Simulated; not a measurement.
# Sn2Bi2O: one candidate of a structure search, part 3 of 4

The task: take a trial cell of Sn2Bi2O to zero force and stress.

DFT PBE, scalar-relativistic, plane waves, PAW.

## Step 5: Relaxation on the finer mesh

The end of the coarse run is made exact in the group found at a tolerance of 0.06 Å and reduced to its primitive cell.

The input, input.yaml:

```yaml
crystal:
  lattice:
    - [5.0212517367, 0.0, 0.0]
    - [-2.5106258684, 4.3485315628, 0.0]
    - [0.0, 0.0, 6.4928187256]
  atoms:
    - { symbol: Sn, position: [0.6666666667, 0.3333333333, 0.0] }
    - { symbol: Sn, position: [0.0, 0.0, 0.0] }
    - { symbol: Bi, position: [0.3333333333, 0.6666666667, 0.2761287907] }
    - { symbol: Bi, position: [0.3333333333, 0.6666666667, 0.7238712093] }
    - { symbol: O, position: [0.0, 0.0, 0.5] }
basis:
  ecutwfc: 420
kpoints:
  mp_grid: { grid: [12, 12, 6] }
hamiltonian:
  xc: pbe
scf:
  occupations: { method: gaussian, width: 0.1 }
output:
  forces: true
  stress: true
  eigenvalues: true
  write_density: true
  write_potential: true
  elf: true
  volumetric_format: npy
relax:
  adjacent_minimum: "off"
  f_tol: 0.01
  max_steps: 80
  cell: { stress_tol: 0.05 }
```

The run is started by

```sh
$ dft run input.yaml --threads 1 --pin off --max-ram 2560MiB --backend cpu --events-out ev --progress --plain --runs-dir out
```

Output:

```text
Warning: RAYON_NUM_THREADS=1 ignored (pool sized by the plan → 1); use --threads N
Engine: dft, x86_64-unknown-linux-gnu
Pseudopotentials: kind: paw
Pseudopotential: Sn, paw, valence charge 14, recommended cutoff 420 eV (normal), Sn.paw
Pseudopotential: Bi, paw, valence charge 15, recommended cutoff 420 eV (normal), Bi.paw
Pseudopotential: O, paw, valence charge 6, recommended cutoff 420 eV (normal), O.paw
Functional definition: PBE
  parameter kappa = 0.804
  parameter beta = 0.06672455060314922
  exchange = pbe_x(kappa = kappa, mu = beta*pi^2/3)
  correlation = pbe_c(beta = beta)
Crystal: 5 atoms, lattice volume = 141.771 Å³
Basis set: ecut = 420 eV, 2763 PW (Γ), exchange–correlation on 72×72×90 points (8 copies of the dense FFT grid, shifted against one another)
Bands: 39, of which v1, the nominal top of the filled ones, is band 32 counted from 1 (31 counted from 0)
Symmetry: 12 space group operations
Space group: P-6m2 (ITA 187), of the structure as read, at distance tolerance 5.2e-5 Å
k-points: 76 of 864 (time reversal used)
Non-local potential: Sn, projectors of the file, l = 0: 2, l = 1: 2, l = 2: 2, l = 3: 2
Non-local potential: Bi, projectors of the file, l = 0: 2, l = 1: 2, l = 2: 2, l = 3: 2
Non-local potential: O, projectors of the file, l = 0: 2, l = 1: 2, l = 2: 1
PAW form: soft (Blöchl's): semilocal exchange-correlation on the pseudo side does not see the compensation charge
PAW one-centre angular grid: Sn, 590 points (default); XC on 64 Gauss nodes
PAW one-centre angular grid: Bi, 590 points (default); XC on 64 Gauss nodes
PAW one-centre angular grid: O, 110 points (default); XC on 64 Gauss nodes
Initial density: superposition of atomic densities (neutral atoms: chi_scale 0, normalization atom), corrected by the library's trained network
Initial wavefunctions: pseudopotential atomic-orbital guess
Functional: x = pbe(κ = 0.804, μ = 0.2195149727645171), c = pbe(β = 0.06672455060314922)
SCF iter   1: F=—  HF=-37404.510399 eV  |F-HF|=—  |Δ(HF+E_count)|=         —  Δρ=6.17e-3  dr2=8.56e-2  ethr=1.77e-3  ⟨swp⟩=7.3  Hψ=12545  notcnv=0
preconditioner: auto → LDOS  [metal: Δε(μ)=0.032 eV  Ē_g=18.424 eV  σ=0.100 eV  W_gap=0.18  n_scr=22 (ndim 8)  ℏωp=24.9 eV  f_vac=0.061  D(μ)=2.71/eV (n_scr^D=20)  β→1.0]
SCF iter   2: F=—  HF=-37404.504770 eV  |F-HF|=—  |Δ(HF+E_count)|=   5.63e-3  Δρ=2.04e-3  dr2=3.99e-3  ethr=1.34e-4  ⟨swp⟩=1.6  Hψ=3651  notcnv=0  defer=4
SCF iter   3: F=—  HF=-37404.504622 eV  |F-HF|=—  |Δ(HF+E_count)|=   1.48e-4  Δρ=3.71e-4  dr2=2.10e-4  ethr=6.23e-6  ⟨swp⟩=2.0  Hψ=3783  notcnv=0  defer=4
SCF iter   4: F=—  HF=-37404.504639 eV  |F-HF|=—  |Δ(HF+E_count)|=   1.77e-5  Δρ=3.57e-5  dr2=2.79e-6  ethr=3.28e-7  ⟨swp⟩=2.0  Hψ=3235  notcnv=0  defer=4
SCF iter   5: F=—  HF=-37404.504675 eV  |F-HF|=—  |Δ(HF+E_count)|=   3.60e-5  Δρ=1.52e-5  dr2=4.37e-7  ethr=4.36e-9  ⟨swp⟩=2.1  Hψ=5359  notcnv=0  defer=4
SCF iter   6: F=-37404.504675 eV  HF=-37404.504675 eV  |F-HF|=4.51e-8  |Δ(HF+E_count)|=   1.18e-8  Δρ=5.27e-6  dr2=6.12e-8  ethr=1.56e-10  ⟨swp⟩=14.9  Hψ=26111  notcnv=0
SCF 1 converged in 6 iterations: F = -37404.504675 eV  dr2 = 6.12e-8
relax step   1: F+E_penalty+E_count = -37404.50467532 eV  Δ(F+E_penalty+E_count) = +0.000e0 eV  max|allowed force component| = 7.663e-2 eV/Å  Δτ_max = 0.0000 Å  P = +0.257 GPa  Ω = 141.771 Å³  (6 SCF iters, dr2 threshold 1.00e-7 eV, accepted)
Crystal: 5 atoms, lattice volume = 142.800 Å³
Initial density: handed on by an earlier stage of this run
Initial wavefunctions: those handed on with the density
iter 1 solved again at ethr=1.37e-5 eV; its pass at ethr=3.10e-3 eV (dr2=8.75e-3 eV) is discarded
SCF iter   1: F=—  HF=-37404.518234 eV  |F-HF|=—  |Δ(HF+E_count)|=         —  Δρ=1.55e-3  dr2=8.77e-3  ethr=1.37e-5  ⟨swp⟩=1.7  Hψ=17323  notcnv=0
preconditioner: auto → LDOS  [metal: Δε(μ)=0.015 eV  Ē_g=18.394 eV  σ=0.100 eV  W_gap=0.08  n_scr=22 (ndim 8)  ℏωp=24.9 eV  f_vac=0.063  D(μ)=2.61/eV (n_scr^D=20)  β→1.0]
SCF iter   2: F=—  HF=-37404.517270 eV  |F-HF|=—  |Δ(HF+E_count)|=   9.64e-4  Δρ=4.37e-4  dr2=5.70e-4  ethr=1.37e-5  ⟨swp⟩=2.1  Hψ=3602  notcnv=0
SCF iter   3: F=—  HF=-37404.517240 eV  |F-HF|=—  |Δ(HF+E_count)|=   2.94e-5  Δρ=2.23e-4  dr2=1.32e-4  ethr=8.90e-7  ⟨swp⟩=2.0  Hψ=5415  notcnv=0
SCF iter   4: F=—  HF=-37404.517223 eV  |F-HF|=—  |Δ(HF+E_count)|=   1.77e-5  Δρ=3.31e-5  dr2=2.47e-6  ethr=2.06e-7  ⟨swp⟩=2.0  Hψ=5354  notcnv=0
SCF iter   5: F=-37404.517223 eV  HF=-37404.517223 eV  |F-HF|=2.68e-8  |Δ(HF+E_count)|=   7.73e-7  Δρ=8.72e-6  dr2=1.11e-7  ethr=7.81e-10  ⟨swp⟩=13.2  Hψ=24932  notcnv=0
SCF 2 converged in 5 iterations: F = -37404.517223 eV  dr2 = 1.11e-7
relax step   2: F+E_penalty+E_count = -37404.51722340 eV  Δ(F+E_penalty+E_count) = -1.255e-2 eV  max|allowed force component| = 2.639e-2 eV/Å  Δτ_max = 0.0244 Å  P = -0.152 GPa  Ω = 142.800 Å³  energy of the carried Pulay correction = -7.234e-4 eV  (5 SCF iters, dr2 threshold 5.00e-7 eV, accepted)
Crystal: 5 atoms, lattice volume = 141.765 Å³
Basis set: ecut = 420 eV, 2787 PW (Γ), exchange–correlation on 72×72×90 points (8 copies of the dense FFT grid, shifted against one another)
iter 1 solved again at ethr=5.13e-6 eV; its pass at ethr=3.10e-3 eV (dr2=3.28e-3 eV) is discarded
SCF iter   1: F=—  HF=-37404.517647 eV  |F-HF|=—  |Δ(HF+E_count)|=         —  Δρ=1.17e-3  dr2=3.39e-3  ethr=5.13e-6  ⟨swp⟩=2.1  Hψ=17413  notcnv=0
preconditioner: auto → LDOS  [metal: Δε(μ)=0.007 eV  Ē_g=18.429 eV  σ=0.100 eV  W_gap=0.04  n_scr=22 (ndim 8)  ℏωp=24.9 eV  f_vac=0.061  D(μ)=2.63/eV (n_scr^D=20)  β→1.0]
SCF iter   2: F=—  HF=-37404.517060 eV  |F-HF|=—  |Δ(HF+E_count)|=   5.87e-4  Δρ=3.92e-4  dr2=1.57e-4  ethr=5.13e-6  ⟨swp⟩=2.0  Hψ=3673  notcnv=0
SCF iter   3: F=—  HF=-37404.517076 eV  |F-HF|=—  |Δ(HF+E_count)|=   1.58e-5  Δρ=1.60e-4  dr2=4.27e-5  ethr=2.45e-7  ⟨swp⟩=2.0  Hψ=5429  notcnv=0
SCF iter   4: F=—  HF=-37404.517065 eV  |F-HF|=—  |Δ(HF+E_count)|=   1.09e-5  Δρ=4.45e-5  dr2=1.94e-6  ethr=6.68e-8  ⟨swp⟩=2.0  Hψ=5361  notcnv=0
SCF iter   5: F=-37404.517065 eV  HF=-37404.517065 eV  |F-HF|=8.24e-9  |Δ(HF+E_count)|=   2.13e-8  Δρ=7.52e-6  dr2=7.76e-8  ethr=7.81e-10  ⟨swp⟩=12.2  Hψ=24326  notcnv=0
SCF 3 converged in 5 iterations: F = -37404.517065 eV  dr2 = 7.76e-8
relax step   3: F+E_penalty+E_count = -37404.51706496 eV  Δ(F+E_penalty+E_count) = +1.584e-4 eV  max|allowed force component| = 1.530e-1 eV/Å  Δτ_max = 0.0075 Å  P = +0.263 GPa  Ω = 141.765 Å³  energy of the carried Pulay correction = +4.378e-6 eV  (5 SCF iters, dr2 threshold 5.00e-7 eV, rejected (line search))
Crystal: 5 atoms, lattice volume = 142.304 Å³
iter 1 solved again at ethr=1.85e-6 eV; its pass at ethr=3.10e-3 eV (dr2=1.19e-3 eV) is discarded
SCF iter   1: F=—  HF=-37404.520461 eV  |F-HF|=—  |Δ(HF+E_count)|=         —  Δρ=6.81e-4  dr2=1.23e-3  ethr=1.85e-6  ⟨swp⟩=2.1  Hψ=17113  notcnv=0
preconditioner: auto → LDOS  [metal: Δε(μ)=0.010 eV  Ē_g=18.413 eV  σ=0.100 eV  W_gap=0.05  n_scr=22 (ndim 8)  ℏωp=24.9 eV  f_vac=0.062  D(μ)=2.59/eV (n_scr^D=20)  β→1.0]
SCF iter   2: F=—  HF=-37404.520244 eV  |F-HF|=—  |Δ(HF+E_count)|=   2.16e-4  Δρ=2.08e-4  dr2=4.50e-5  ethr=1.85e-6  ⟨swp⟩=2.0  Hψ=3678  notcnv=0
SCF iter   3: F=—  HF=-37404.520267 eV  |F-HF|=—  |Δ(HF+E_count)|=   2.27e-5  Δρ=8.06e-5  dr2=1.03e-5  ethr=7.03e-8  ⟨swp⟩=2.0  Hψ=5417  notcnv=0
SCF iter   4: F=—  HF=-37404.520262 eV  |F-HF|=—  |Δ(HF+E_count)|=   4.58e-6  Δρ=2.15e-5  dr2=4.95e-7  ethr=1.61e-8  ⟨swp⟩=2.0  Hψ=5385  notcnv=0
SCF iter   5: F=—  HF=-37404.520261 eV  |F-HF|=—  |Δ(HF+E_count)|=   9.45e-7  Δρ=3.70e-6  dr2=2.19e-8  ethr=7.73e-10  ⟨swp⟩=2.0  Hψ=5382  notcnv=0
SCF iter   6: F=—  HF=-37404.520261 eV  |F-HF|=—  |Δ(HF+E_count)|=   7.63e-9  Δρ=7.75e-7  dr2=6.76e-10  ethr=3.42e-11  ⟨swp⟩=2.0  Hψ=3836  notcnv=0
SCF iter   7: F=-37404.520261 eV  HF=-37404.520261 eV  |F-HF|=7.28e-12  |Δ(HF+E_count)|=  7.20e-10  Δρ=2.14e-7  dr2=4.92e-11  ethr=1.00e-12  ⟨swp⟩=8.1  Hψ=16753  notcnv=0
the search or the solves at the SCF's close seem to have found levels that the self-consistency loop had missed (the run counts 1). By its estimate they hold under 1e-12 electrons; where the run keeps them, the occupations were computed again with them
SCF 4 converged in 7 iterations: F = -37404.520261 eV  dr2 = 4.92e-11
relax step   4: F+E_penalty+E_count = -37404.52026133 eV  Δ(F+E_penalty+E_count) = -3.038e-3 eV  max|allowed force component| = 2.950e-2 eV/Å  Δτ_max = 0.0098 Å  P = +0.020 GPa  Ω = 142.304 Å³  energy of the carried Pulay correction = -3.755e-4 eV  (7 SCF iters, accepted)
Crystal: 5 atoms, lattice volume = 142.483 Å³
iter 1 solved again at ethr=2.30e-7 eV; its pass at ethr=3.10e-3 eV (dr2=1.47e-4 eV) is discarded
SCF iter   1: F=—  HF=-37404.520185 eV  |F-HF|=—  |Δ(HF+E_count)|=         —  Δρ=1.95e-4  dr2=1.59e-4  ethr=2.30e-7  ⟨swp⟩=2.6  Hψ=14150  notcnv=0
preconditioner: auto → LDOS  [metal: Δε(μ)=0.021 eV  Ē_g=18.412 eV  σ=0.100 eV  W_gap=0.11  n_scr=22 (ndim 8)  ℏωp=24.9 eV  f_vac=0.062  D(μ)=2.62/eV (n_scr^D=20)  β→1.0]
SCF iter   2: F=—  HF=-37404.520165 eV  |F-HF|=—  |Δ(HF+E_count)|=   1.98e-5  Δρ=6.35e-5  dr2=1.09e-5  ethr=2.30e-7  ⟨swp⟩=2.0  Hψ=3619  notcnv=0
SCF iter   3: F=—  HF=-37404.520188 eV  |F-HF|=—  |Δ(HF+E_count)|=   2.31e-5  Δρ=3.95e-5  dr2=3.88e-6  ethr=1.71e-8  ⟨swp⟩=2.0  Hψ=5442  notcnv=0
SCF iter   4: F=—  HF=-37404.520187 eV  |F-HF|=—  |Δ(HF+E_count)|=   1.13e-6  Δρ=9.99e-6  dr2=2.52e-7  ethr=6.06e-9  ⟨swp⟩=2.0  Hψ=5269  notcnv=0
SCF iter   5: F=-37404.520187 eV  HF=-37404.520187 eV  |F-HF|=2.30e-9  |Δ(HF+E_count)|=   5.60e-8  Δρ=1.56e-6  dr2=3.91e-9  ethr=8.50e-11  ⟨swp⟩=11.6  Hψ=23325  notcnv=0
SCF 5 converged in 5 iterations: F = -37404.520187 eV  dr2 = 3.91e-9
relax step   5: F+E_penalty+E_count = -37404.52018714 eV  Δ(F+E_penalty+E_count) = +7.419e-5 eV  max|allowed force component| = 2.506e-2 eV/Å  Δτ_max = 0.0023 Å  P = -0.029 GPa  Ω = 142.483 Å³  energy of the carried Pulay correction = -5.015e-4 eV  (5 SCF iters, dr2 threshold 5.44e-8 eV, accepted)
Crystal: 5 atoms, lattice volume = 142.390 Å³
iter 1 solved again at ethr=3.51e-8 eV; its pass at ethr=3.10e-3 eV (dr2=2.24e-5 eV) is discarded
SCF iter   1: F=—  HF=-37404.520290 eV  |F-HF|=—  |Δ(HF+E_count)|=         —  Δρ=7.98e-5  dr2=2.34e-5  ethr=3.51e-8  ⟨swp⟩=2.9  Hψ=14272  notcnv=0
preconditioner: auto → LDOS  [metal: Δε(μ)=0.021 eV  Ē_g=18.414 eV  σ=0.100 eV  W_gap=0.12  n_scr=22 (ndim 8)  ℏωp=24.9 eV  f_vac=0.062  D(μ)=2.61/eV (n_scr^D=20)  β→1.0]
SCF iter   2: F=—  HF=-37404.520308 eV  |F-HF|=—  |Δ(HF+E_count)|=   1.81e-5  Δρ=2.52e-5  dr2=1.51e-6  ethr=3.51e-8  ⟨swp⟩=2.0  Hψ=3583  notcnv=0
SCF iter   3: F=—  HF=-37404.520308 eV  |F-HF|=—  |Δ(HF+E_count)|=   5.08e-8  Δρ=1.32e-5  dr2=4.39e-7  ethr=2.36e-9  ⟨swp⟩=2.0  Hψ=5436  notcnv=0
SCF iter   4: F=-37404.520308 eV  HF=-37404.520308 eV  |F-HF|=1.57e-8  |Δ(HF+E_count)|=   1.27e-7  Δρ=3.06e-6  dr2=2.03e-8  ethr=6.13e-11  ⟨swp⟩=8.5  Hψ=22972  notcnv=0
SCF 6 converged in 4 iterations: F = -37404.520308 eV  dr2 = 2.03e-8
relax step   6: F+E_penalty+E_count = -37404.52030785 eV  Δ(F+E_penalty+E_count) = -1.207e-4 eV  max|allowed force component| = 1.280e-3 eV/Å  Δτ_max = 0.0016 Å  P = -0.002 GPa  Ω = 142.390 Å³  energy of the carried Pulay correction = -4.359e-4 eV  (4 SCF iters, dr2 threshold 3.92e-8 eV, accepted)
Initial wavefunctions: pseudopotential atomic-orbital guess (no wavefunctions were taken with the density)
iter 1 solved again at ethr=8.89e-8 eV; its pass at ethr=3.10e-3 eV (dr2=5.69e-5 eV) is discarded
SCF iter   1: F=—  HF=-37404.520920 eV  |F-HF|=—  |Δ(HF+E_count)|=         —  Δρ=1.19e-4  dr2=1.47e-6  ethr=8.89e-8  ⟨swp⟩=4.0  Hψ=21755  notcnv=0
SCF iter   2: F=—  HF=-37404.521291 eV  |F-HF|=—  |Δ(HF+E_count)|=   3.72e-4  Δρ=2.74e-5  dr2=1.04e-6  ethr=2.30e-9  ⟨swp⟩=2.4  Hψ=3975  notcnv=0
SCF iter   3: F=—  HF=-37404.521291 eV  |F-HF|=—  |Δ(HF+E_count)|=   2.75e-7  Δρ=4.21e-6  dr2=1.21e-8  ethr=1.63e-9  ⟨swp⟩=2.0  Hψ=3866  notcnv=0
SCF iter   4: F=—  HF=-37404.521291 eV  |F-HF|=—  |Δ(HF+E_count)|=   2.11e-7  Δρ=1.99e-6  dr2=8.37e-9  ethr=1.89e-11  ⟨swp⟩=2.2  Hψ=5469  notcnv=0
SCF iter   5: F=—  HF=-37404.521291 eV  |F-HF|=—  |Δ(HF+E_count)|=   3.06e-9  Δρ=2.78e-7  dr2=9.34e-11  ethr=1.31e-11  ⟨swp⟩=2.1  Hψ=5379  notcnv=0
SCF iter   6: F=-37404.521291 eV  HF=-37404.521291 eV  |F-HF|=7.28e-12  |Δ(HF+E_count)|=  5.97e-10  Δρ=6.51e-8  dr2=8.10e-12  ethr=1.00e-12  ⟨swp⟩=8.0  Hψ=15343  notcnv=0
SCF 7 converged in 6 iterations: F = -37404.521291 eV  dr2 = 8.10e-12
relax step   7: F+E_penalty+E_count = -37404.52129112 eV  Δ(F+E_penalty+E_count) = -9.833e-4 eV  max|allowed force component| = 1.101e-3 eV/Å  Δτ_max = 0.0000 Å  P = +0.006 GPa  Ω = 142.390 Å³  stress off target by 2.44e-2 GPa  SCF on the basis re-selected at this cell (its energy is not comparable with the rows above)  (6 SCF iters)
basis re-selected at this cell: Δ(F+E_penalty+E_count) = -9.833e-4 eV, ΔP = +0.008 GPa vs the last step (what re-selecting the basis moved, of the pressure what is left beyond the Pulay correction that the steps carried, after the strain that the cell walked since its last selection, with what the two solves' SCF thresholds leave and, on support functions, any second-order correction that the steps lacked; it is no measure of the basis error at this ecutwfc). This SCF's stress stands 2.44e-2 GPa from its target on what of the cell is left free (relax.cell.stress_tol is 5.00e-2 GPa) and its largest allowed force component is 1.10e-3 eV/Å (relax.f_tol is 1.00e-2 eV/Å): within both
SCF converged after 6 iterations
Free energy (F): -37404.521291 eV
Harris-Foulkes:  -37404.521291 eV  (|F-HF|=7.28e-12)
Internal energy: -37404.508241 eV  (E = F + TS)
E sigma→0 (E₀):  -37404.514766 eV
Entropy (-TS):   -0.013051 eV (-2.610 meV/atom)
Fermi energy:    8.736138 eV
--- Per-component energies (eV) ---
  E_band       = -464.802632
  E_kinetic    = 1143.787639
  E_local      = -5681.696700  (includes V_loc(G=0)·N_el)
  E_nonlocal   = 1103.648249
  E_hartree    = 2426.711917
  E_xc         = -1139.829633
  E_vxc        = -571.944767  (∫ρ·V_xc dr)
  E_paw        = -29752.523786  (= ΣΔE_a)
  E_vpaw       = -1312.022373  (= ΣTr[D̂ρ^β])
  E_aug_tail   = 0.001350  (compensation charges beyond the density's cutoff)
  E_ewald      = -5504.607278
  E_smearing   = -0.013051  (= −TS)
  E_closure    = 0.000000  (closes the sum)
  Σ components = -37404.521291   (vs F -37404.521291, Δ=0.00e0)
--- Forces (eV/Å), atoms counted from 1 ---
  atom   1  Sn    -0.00000000     0.00000000     0.00000000
  atom   2  Sn     0.00000000    -0.00000000     0.00000000
  atom   3  Bi     0.00000000    -0.00000000     0.00110113
  atom   4  Bi     0.00000000    -0.00000000    -0.00110113
  atom   5  O      0.00000000    -0.00000000     0.00000000
  max |Σ_I F_I| component: 6.13e-17 eV/Å
--- Stress (GPa, compression-positive) ---
        0.020559       0.000000       0.000000
        0.000000       0.020559       0.000000
        0.000000       0.000000      -0.024357
  P = ⅓ Tr σ = 0.0056 GPa (0.056 kbar)
--- Band table (eV; the first three rows and the last of 76) ---
  k-point 0: bands = ["-14.6041", "-14.4315", "-14.4315", "-14.3818", "-14.3818", "-14.3686", "-14.3686", "-14.2671", "-14.2671", "-14.1314", "-12.9441", "-12.9287", "-12.9287", "-12.9011", "-12.9011", "-12.7524", "-12.7524", "-12.7203", "-12.7203", "-12.6900", "-6.9766", "-3.7063", "-1.0417", "0.3280", "5.4932", "6.1104", "6.2221", "6.2221", "6.8402", "6.8402", "6.9483", "8.0039", "8.0039", "9.0627", "9.4345", "9.4345", "12.3312", "12.8907", "12.8907"]
  k-point 1: bands = ["-14.5859", "-14.4250", "-14.4250", "-14.3817", "-14.3817", "-14.3685", "-14.3685", "-14.2740", "-14.2740", "-14.1501", "-12.9439", "-12.9287", "-12.9287", "-12.9011", "-12.9011", "-12.7522", "-12.7522", "-12.7204", "-12.7204", "-12.6899", "-6.9735", "-3.6247", "-1.4943", "0.7521", "5.4565", "6.0896", "6.3214", "6.3214", "6.8626", "6.8626", "7.3633", "7.8776", "7.8776", "8.8439", "9.2333", "9.2333", "12.0566", "13.2947", "13.2947"]
  k-point 2: bands = ["-14.5438", "-14.4100", "-14.4100", "-14.3814", "-14.3814", "-14.3685", "-14.3685", "-14.2900", "-14.2900", "-14.1931", "-12.9435", "-12.9286", "-12.9286", "-12.9012", "-12.9012", "-12.7520", "-12.7520", "-12.7205", "-12.7205", "-12.6898", "-6.9674", "-3.3886", "-2.1840", "1.3012", "5.3766", "6.3559", "6.6055", "6.6055", "6.9107", "6.9107", "7.5228", "7.5228", "7.8190", "8.7577", "8.9176", "8.9176", "11.2168", "12.2024", "14.1572"]
  k-point 75: bands = ["-14.5177", "-14.4015", "-14.4009", "-14.3777", "-14.3764", "-14.3689", "-14.3688", "-14.2977", "-14.2976", "-14.2169", "-13.0502", "-12.9545", "-12.9483", "-12.9185", "-12.8843", "-12.7421", "-12.7177", "-12.7124", "-12.6850", "-12.6266", "-6.9107", "-2.5427", "-2.0504", "0.7739", "0.8235", "5.4841", "6.3441", "6.5644", "7.2907", "7.5279", "8.2941", "8.5201", "8.9797", "8.9934", "10.5449", "11.4689", "11.8897", "12.2772", "13.0466"]
--- Relaxed structure (6 steps of the walk, 5 accepted, 1 SCFs on fresh bases) ---
  F+E_penalty+E_count = -37404.52129112 eV   max|allowed force component| = 1.101e-3 eV/Å   (the final SCF, on the basis selected at the relaxed cell)
  cell:  # Å, volume = 142.3901 Å³
    - [5.089886287258032, 2.926196266122213e-11, 0.0]
    - [-2.544943143654358, 4.407970827124884, 0.0]
    - [0.0, 0.0, 6.34648130640469]
  atoms:
    - { symbol: Sn, position: [0.6666666666666667, 0.33333333333333337, -1.0687028542085174e-19] }
    - { symbol: Sn, position: [-1.4802973661453342e-17, -2.3684757860264058e-17, -1.0687028542085174e-19] }
    - { symbol: Bi, position: [0.3333333333333333, 0.6666666666666669, 0.27096882439766906] }
    - { symbol: Bi, position: [0.3333333333333333, 0.6666666666666669, 0.7290311756023311] }
    - { symbol: O, position: [-1.480297366145334e-17, -2.3684757860264052e-17, 0.5] }
```

Run time: 4.2 min. Hardware: 1 thread of Intel Xeon at 2.70GHz, shared host; peak memory 0.63 GiB.

Relaxation path:

| step | energy from step 1 (eV/cell) | largest force component (eV/Å) | pressure (GPa) | volume (Å³) |
| --- | --- | --- | --- | --- |
| 1 | 0.0000 | 0.0766 | 0.26 | 141.77 |
| 2 | -0.0125 | 0.0264 | -0.15 | 142.80 |
| 3 | -0.0124 | 0.1530 | 0.26 | 141.76 |
| 4 | -0.0156 | 0.0295 | 0.02 | 142.30 |
| 5 | -0.0155 | 0.0251 | -0.03 | 142.48 |
| 6 | -0.0156 | 0.0013 | 0.00 | 142.39 |
| 7 | -0.0166 | 0.0011 | 0.01 | 142.39 |

Step 1 is the start. Step 7 repeats the geometry before it on a plane-wave basis chosen anew for that cell, so its energy need not be comparable with the rows above. Step 3 was tried and not accepted.

|  | before | after | change |
| --- | --- | --- | --- |
| a (Å) | 5.021 | 5.090 | +1.4 % |
| b (Å) | 5.021 | 5.090 | +1.4 % |
| c (Å) | 6.493 | 6.346 | -2.3 % |
| volume (Å³/atom) | 28.35 | 28.48 | +0.4 % |
| shortest distance (Å) | 2.899 | 2.907 | +0.3 % |
| space group (0.01 Å) | P-6m2 | P-6m2 | same |

The run keeps the 12 symmetry operations of the start, so it could not have lowered the symmetry.

Density in a lattice plane of the grid's cell (edges 5.09 and 6.35 Å, at 1.000 of the third edge), which holds Sn and O.

Ten even steps from ' ' (0.04 e/Å³) to '@' (16.55 e/Å³):
```
**==::                              ::==
....                                  ..
                                        
                                        
                                        
                                        
                                        
                                        
--::..                              ..::
==--..                              ..--
--::..                              ..::
                                        
                                        
                                        
                                        
                                        
                                        
....                                  ..
**==::                              ::==
@@##--                              --##
```
Columns run along the first of these edges and rows up along the second, over one cell in 20 and 20 even steps from the bottom left corner. Atoms in the plane (fractional): Sn at (1.00, 1.00), O at (1.00, 0.50).

ELF in the same plane.

Values, 12 rows by 10 columns:
```
0.11 0.27 0.34 0.32 0.28 0.29 0.28 0.32 0.34 0.27
0.31 0.30 0.30 0.25 0.30 0.34 0.30 0.25 0.30 0.30
0.13 0.12 0.11 0.19 0.32 0.36 0.32 0.19 0.11 0.12
0.49 0.34 0.11 0.11 0.26 0.33 0.26 0.11 0.11 0.35
0.80 0.79 0.40 0.08 0.14 0.21 0.14 0.08 0.40 0.79
0.29 0.80 0.58 0.10 0.09 0.13 0.09 0.10 0.58 0.80
0.80 0.79 0.40 0.08 0.14 0.21 0.14 0.08 0.40 0.79
0.49 0.34 0.11 0.11 0.26 0.33 0.26 0.11 0.11 0.35
0.13 0.12 0.11 0.19 0.32 0.36 0.32 0.19 0.11 0.12
0.31 0.30 0.30 0.25 0.30 0.34 0.30 0.25 0.30 0.30
0.11 0.27 0.34 0.32 0.28 0.29 0.28 0.32 0.34 0.27
0.00 0.09 0.34 0.35 0.28 0.28 0.28 0.35 0.34 0.09
```
Columns run along the first of these edges and rows up along the second, over one cell in 10 and 12 even steps from the bottom left corner. Atoms in the plane (fractional): Sn at (1.00, 1.00), O at (1.00, 0.50).

Both are smooth fields of the valence electrons: close to the nuclei they are not physical.

The highest ELF values outside the cores: 0.83 in the shell around O, 0.6 Å from O; 0.50 on the Bi–Bi line, 1.5 Å from Bi; 0.47 beside Sn, off the lines to its neighbours, 1.4 Å from Sn.

(Continued in part 4 of 4.)
